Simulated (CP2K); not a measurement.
# [BCl4]− (tetrachloro-) at PM6

What is the energy difference between two shapes of [BCl4]− (tetrachloro-) at PM6? 

The results are computed with CP2K 2026.2.

2 further runs of the same task are left out: 1 that didn't finish, 1 set aside as unsound or not needed.

**1. The system as given**

The species is [BCl4]− (5 atoms), meant as a singlet with charge -1. As SMILES, `Cl[B-](Cl)(Cl)Cl`. The shape is that of a GFN2-xTB optimisation.

Bond lengths: Cl1–B2 1.849 Å, B2–Cl3 1.849 Å, B2–Cl4 1.849 Å, B2–Cl5 1.849 Å. Angles: Cl1–B2–Cl3 109.5°, Cl1–B2–Cl4 109.5°, Cl1–B2–Cl5 109.5°, Cl3–B2–Cl4 109.5°, Cl3–B2–Cl5 109.4°, Cl4–B2–Cl5 109.5°.

**2. The energy at PM6**

gas.inp

```
&GLOBAL
  PROJECT gas
  RUN_TYPE ENERGY
  PRINT_LEVEL MEDIUM
&END

&FORCE_EVAL
  METHOD Quickstep
  &DFT
    CHARGE -1
    # Quickstep
    &QS
      METHOD PM6
      EPS_DEFAULT 1.0E-10
      &SE
        &COULOMB
          CUTOFF [angstrom] 50
          RC_RANGE [angstrom] 0
        &END
        &EXCHANGE
          CUTOFF [angstrom] 50
          RC_RANGE [angstrom] 0
        &END
      &END
    &END
    &POISSON
      PERIODIC NONE
      POISSON_SOLVER ANALYTIC
    &END
    # self-consistent field
    &SCF
      SCF_GUESS ATOMIC
      EPS_SCF 1.0E-07
      MAX_SCF 80
      ADDED_MOS 4
      &DIAGONALIZATION
        ALGORITHM STANDARD
      &END
      &MIXING
        METHOD DIRECT_P_MIXING
        ALPHA 0.4
      &END
    &END
    &PRINT
      &MOMENTS
        PERIODIC F
        REFERENCE COM
        MAX_MOMENT 1
      &END
      &MO ON
        ENERGIES T
        OCCUPATION_NUMBERS T
        NDIGITS 6
        &EACH
          QS_SCF 0
        &END
        ADD_LAST NUMERIC
      &END
      &HIRSHFELD OFF
      &END
    &END
  &END
  # structure
  &SUBSYS
    # vacuum box
    &CELL
      ABC 12.9 12.8 12.8
      PERIODIC NONE
    &END
    &COORD
      Cl     0.125850    -0.570510     1.754600
      B     -0.000220    -0.000380    -0.000070
      Cl    -1.264610     1.343610    -0.121580
      Cl    -0.501580    -1.418320    -1.075790
      Cl     1.640560     0.645600    -0.557160
    &END
    &TOPOLOGY
      &CENTER_COORDINATES
      &END
    &END
  &END
&END
```

Run with:

```console
OMP_NUM_THREADS=1 cp2k.psmp -i gas.inp -o gas.out
```

Log:

```text
CP2K| version string:                                       CP2K version 2026.2
[...]
 GLOBAL| Method name                                                        CP2K
[...]
 GLOBAL| Run type                                                         ENERGY
[...]
                             - Atoms:                                          5
[...]
                             - Spherical basis functions:                     40
[...]
 Number of electrons:                                                         32
[...]
     1 P_Mix/Diag. 0.40E+00    0.0     0.54329991       -35.4752748108 -3.55E+01
[...]
    13 DIIS/Diag.  0.20E-07    0.0     0.00000006       -39.7225211929 -1.01E-12
  *** SCF run converged in    13 steps ***
  Core-core repulsion energy [eV]:                           1806.77460148688601
  Core Hamiltonian energy [eV]:                             -1743.53518280157618
  Two-electron integral energy [eV]:                        -2288.28838123066544
  Electronic energy [eV]:                                   -2887.67937341690867
  Total energy [eV]:                                        -1080.90477193002289
  Atomic reference energy [eV]:                              1072.08719760825034
  Heat of formation [kcal/mol]:                              -203.33811051900048
[...]
 SE_DIPOLE| Moment [Debye]          0.00152621       0.00281358       0.00098422
 SE_DIPOLE| Derivative [a.u.]       0.00000000       0.00000000       0.00000000
 ENERGY| Total FORCE_EVAL ( QS ) energy [hartree]            -39.722521192893694
[...]
```

Run time: 1 s. Hardware: 1 thread of Intel Xeon Platinum 8488C (Sapphire Rapids), shared host; peak memory 0.19 GiB.

**3. The distorted shape, same level**

qs.inp

```
&global
  project qs
  run_type ENERGY
  print_level MEDIUM
&end

&force_eval
  method QS
  &dft
    charge -1
    multiplicity 1
    ! Quickstep
    &qs
      method PM6
      eps_default 1.0E-10
      &se
        &coulomb
          cutoff [angstrom] 50
          rc_range [angstrom] 0
        &end
        &exchange
          cutoff [angstrom] 50
          rc_range [angstrom] 0
        &end
      &end
    &end
    &poisson
      periodic NONE
      poisson_solver ANALYTIC
    &end
    &scf
      scf_guess ATOMIC
      eps_scf 1.0E-07
      max_scf 80
      added_mos 4
      &diagonalization
        algorithm STANDARD
      &end
      &mixing
        method DIRECT_P_MIXING
        alpha 0.4
      &end
    &end
    &print
      &moments
        periodic F
        reference COM
        max_moment 1
      &end
      &mo ON
        energies T
        occupation_numbers T
        ndigits 6
        &each
          qs_scf 0
        &end
        add_last NUMERIC
      &end
      &hirshfeld OFF
      &end
    &end
  &end
  ! structure
  &subsys
    &cell
      abc [angstrom] 12.9 12.8 12.8
      periodic NONE
    &end
    &coord
      Cl     0.092911    -0.539177     1.737668
      B     -0.008926     0.008353    -0.010465
      Cl    -1.273065     1.364337    -0.079504
      Cl    -0.460080    -1.401275    -1.076566
      Cl     1.638309     0.627400    -0.566620
    &end
    &topology
      &center_coordinates
      &end
    &end
  &end
&end
```

Run with:

```console
OMP_NUM_THREADS=1 cp2k.psmp -i qs.inp -o qs.out
```

Log:

```text
CP2K| version string:                                       CP2K version 2026.2
[...]
 GLOBAL| Method name                                                        CP2K
[...]
 GLOBAL| Run type                                                         ENERGY
[...]
                             - Atoms:                                          5
[...]
                             - Spherical basis functions:                     40
[...]
 Number of electrons:                                                         32
[...]
     1 P_Mix/Diag. 0.40E+00    0.0     0.55322320       -35.4637813751 -3.55E+01
[...]
    15 DIIS/Diag.  0.33E-07    0.0     0.00000004       -39.7226170296 -9.24E-14
  *** SCF run converged in    15 steps ***
  Core-core repulsion energy [eV]:                           1814.41546565666772
  Core Hamiltonian energy [eV]:                             -1743.31827744135785
  Two-electron integral energy [eV]:                        -2304.00913598957550
  Electronic energy [eV]:                                   -2895.32284543614560
  Total energy [eV]:                                        -1080.90737977947788
  Atomic reference energy [eV]:                              1072.08719760825034
  Heat of formation [kcal/mol]:                              -203.39824896086279
[...]
 SE_DIPOLE| Moment [Debye]          0.02761378       0.15938586       0.07066240
 SE_DIPOLE| Derivative [a.u.]       0.00000000       0.00000000       0.00000000
 ENERGY| Total FORCE_EVAL ( QS ) energy [hartree]            -39.722617029601921
[...]
```

Wall time 0.99 s (1 thread of Intel Xeon Platinum 8488C (Sapphire Rapids), shared host); peak memory 0.19 GiB.

**4. What came out**

Level: PM6.

| quantity | value |
| --- | --- |
| first shape: total energy | -39.72252 Eh |
| first shape: HOMO energy | -6.54 eV |
| first shape: LUMO energy | 3.59 eV |
| first shape: HOMO–LUMO gap | 10.13 eV |
| first shape: heat of formation | -203.3 kcal/mol |
| distorted shape: total energy | -39.72262 Eh |
| distorted shape: HOMO energy | -6.45 eV |
| distorted shape: LUMO energy | 3.65 eV |
| distorted shape: HOMO–LUMO gap | 10.11 eV |
| distorted shape: heat of formation | -203.4 kcal/mol |
| energy change with the atoms displaced | -0.003 eV |

With the atoms displaced the energy falls by 0.00 eV (0.1 kcal/mol). The first shape isn't relaxed at this level, so the change isn't measured from a minimum.
